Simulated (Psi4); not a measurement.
# SCAN/def2-SVP (density fitting with cc-pvtz-jkfit, sweep point 4) run of SiHBr (SMILES [SiH]Br)

What is the vertical ionisation energy of SiHBr at SCAN/def2-SVP (density fitting with cc-pvtz-jkfit, sweep point 4)? 

Program for the calculation: Psi4 1.11.

2 further runs of the same task are left out: 2 for a known fault of the program.

## 1. The molecule

SiHBr has 3 atoms, charge 0, and is taken as a singlet. SMILES: `[SiH]Br`. The shape is that of a PBE0-D4/def2-TZVP optimisation.

Bond lengths: Si1–Br2 2.245 Å, Si1–H3 1.527 Å. Angles: Br2–Si1–H3 94.0°.

## 2. The energy at SCAN/def2-SVP (density fitting with cc-pvtz-jkfit, sweep point 4)

The input, input.inp:

```
memory 1.6 GB

molecule {
  0 1
  Si    -0.624700     0.521900    -0.296100
  Br     1.340900     0.401500     0.781400
  H     -0.727100    -0.988300    -0.498600
  symmetry c1
}

set basis def2-SVP
set reference rks
set puream true
set scf_type df
set dft_radial_points 99
set dft_spherical_points 590
set df_basis_scf cc-pvtz-jkfit

e = energy('scan')
```

Started as:

```sh
$ psi4 input.inp input.out -n 1
```

input.out:

```text
[...]
  Running in c1 symmetry.
[...]
  Nuclear repulsion =  126.973584171130398
[...]
  Multiplicity = 1
[...]
  Nalpha       = 25
  Nbeta        = 25
[...]
    Number of basis functions: 55
[...]
   @DF-RKS iter   1: -2863.68229349392413   -1.30353e+00   2.58573e-02 DIIS/ADIIS
[...]
   @DF-RKS iter   9: -2864.02364735571246   -1.87242e-08   5.27784e-07 DIIS
[...]
    Orbital Energies [Eh]
    ---------------------
    Doubly Occupied:
       1A   -482.204528     2A    -65.891549     3A    -62.273899
       4A    -56.079516     5A    -56.078766     6A    -56.077661
       7A     -8.636742     8A     -6.440593     9A     -6.436366
      10A     -6.431693    11A     -5.257548    12A     -3.607500
      13A     -3.602607    14A     -3.596817    15A     -2.535941
      16A     -2.535224    17A     -2.531824    18A     -2.528577
      19A     -2.528069    20A     -0.748840    21A     -0.474663
      22A     -0.341944    23A     -0.303463    24A     -0.293636
      25A     -0.223695
[...]
  @DF-RKS Final Energy: -2864.02364735571246
   => Energetics <=
    Nuclear Repulsion Energy =            126.9735841711303976
    One-Electron Energy =               -4236.8605974449565110
    Two-Electron Energy =                1358.6467219385842782
    DFT Exchange-Correlation Energy =    -112.7833560204710182
    Empirical Dispersion Energy =           0.0000000000000000
    VV10 Nonlocal Energy =                  0.0000000000000000
    Total Energy =                      -2864.0236473557124555
[...]
 Multipole Moments:
 ------------------------------------------------------------------------------------
     Multipole            Electronic (a.u.)      Nuclear  (a.u.)        Total (a.u.)
 ------------------------------------------------------------------------------------
 L = 1.  Multiply by 2.5417464519 to convert [e a0] to [Debye]
 Dipole X            :          6.5118868           -6.8355258           -0.3236391
 Dipole Y            :          1.0351056           -1.1682352           -0.1331296
 Dipole Z            :          0.0000000            0.0000000            0.0000000
 Magnitude           :                                                    0.3499510
[...]
```

Wall time 13 s (1 thread of AMD EPYC 7R43 (Zen 3), shared host); peak memory 0.71 GiB.

## 3. The doublet cation, same level

The input, calc.dat:

```
memory 1.6 GB

molecule mol {
  1 2
  Si    -0.624700     0.521900    -0.296100
  Br     1.340900     0.401500     0.781400
  H     -0.727100    -0.988300    -0.498600
  symmetry c1
}

set {
  reference uks
  puream true
  scf_type df
  dft_radial_points 99
  dft_spherical_points 590
  df_basis_scf cc-pvtz-jkfit
  maxiter 150
}

e_tot = energy('scan/def2-SVP')
print_variables()
```

Started as:

```sh
$ psi4 -n 1 calc.dat calc.out
```

calc.out:

```text
[...]
  Running in c1 symmetry.
[...]
  Nuclear repulsion =  126.973584171130398
[...]
  Multiplicity = 2
[...]
  Nalpha       = 25
  Nbeta        = 24
[...]
    Number of basis functions: 55
[...]
   @DF-UKS iter   1: -2863.34831682598815   -9.69548e-01   2.55598e-02 DIIS/ADIIS
[...]
   @DF-UKS iter  11: -2863.68751989990278   -1.45142e-08   4.18987e-07 DIIS
[...]
   @S^2 Observed:                7.589815019E-01
[...]
    Orbital Energies [Eh]
    ---------------------
    Alpha Occupied:
       1A   -482.465257     2A    -66.196778     3A    -62.533793
       4A    -56.340432     5A    -56.338169     6A    -56.338122
       7A     -8.896156     8A     -6.701154     9A     -6.693391
      10A     -6.692703    11A     -5.559014    12A     -3.908938
      13A     -3.904270    14A     -3.901300    15A     -2.795706
      16A     -2.793730    17A     -2.793458    18A     -2.787450
      19A     -2.787427    20A     -1.001880    21A     -0.745259
      22A     -0.602342    23A     -0.551759    24A     -0.539760
      25A     -0.505853
    Alpha Virtual:
[...]
  @DF-UKS Final Energy: -2863.68751989990278
   => Energetics <=
    Nuclear Repulsion Energy =            126.9735841711303976
    One-Electron Energy =               -4223.5804354540305212
    Two-Electron Energy =                1345.3949708661364184
    DFT Exchange-Correlation Energy =    -112.4756394831397017
    Empirical Dispersion Energy =           0.0000000000000000
    VV10 Nonlocal Energy =                  0.0000000000000000
    Total Energy =                      -2863.6875198999027816
[...]
 Multipole Moments:
 ------------------------------------------------------------------------------------
     Multipole            Electronic (a.u.)      Nuclear  (a.u.)        Total (a.u.)
 ------------------------------------------------------------------------------------
 L = 1.  Multiply by 2.5417464519 to convert [e a0] to [Debye]
 Dipole X            :          4.5536422           -6.8355258           -2.2818836
 Dipole Y            :          1.0971716           -1.1682352           -0.0710636
 Dipole Z            :         -0.0000000            0.0000000           -0.0000000
 Magnitude           :                                                    2.2829899
[...]
```

Wall time 22 s (1 thread of AMD EPYC 7R43 (Zen 3), shared host); peak memory 0.71 GiB.

## 4. Summary of results

At SCAN/def2-SVP (density fitting with cc-pvtz-jkfit, sweep point 4):

| quantity | value |
| --- | --- |
| singlet SiHBr: total energy | -2864.02365 Eh |
| singlet SiHBr: dipole moment | 0.89 D |
| singlet SiHBr: HOMO energy | -6.09 eV |
| singlet SiHBr: LUMO energy | -3.84 eV |
| singlet SiHBr: HOMO–LUMO gap | 2.25 eV |
| doublet cation: total energy | -2863.68752 Eh |
| doublet cation: HOMO energy (highest over α and β) | -13.76 eV |
| doublet cation: LUMO energy (lowest over α and β) | -12.08 eV |
| doublet cation: ⟨S²⟩ | 0.759 |
| vertical ionisation energy (to the doublet cation) | 9.146 eV |

In words: Removing an electron at fixed nuclei costs 9.15 eV (211 kcal/mol). The negative HOMO energy of the first species, 6.09 eV, lies 3.06 eV below that difference.
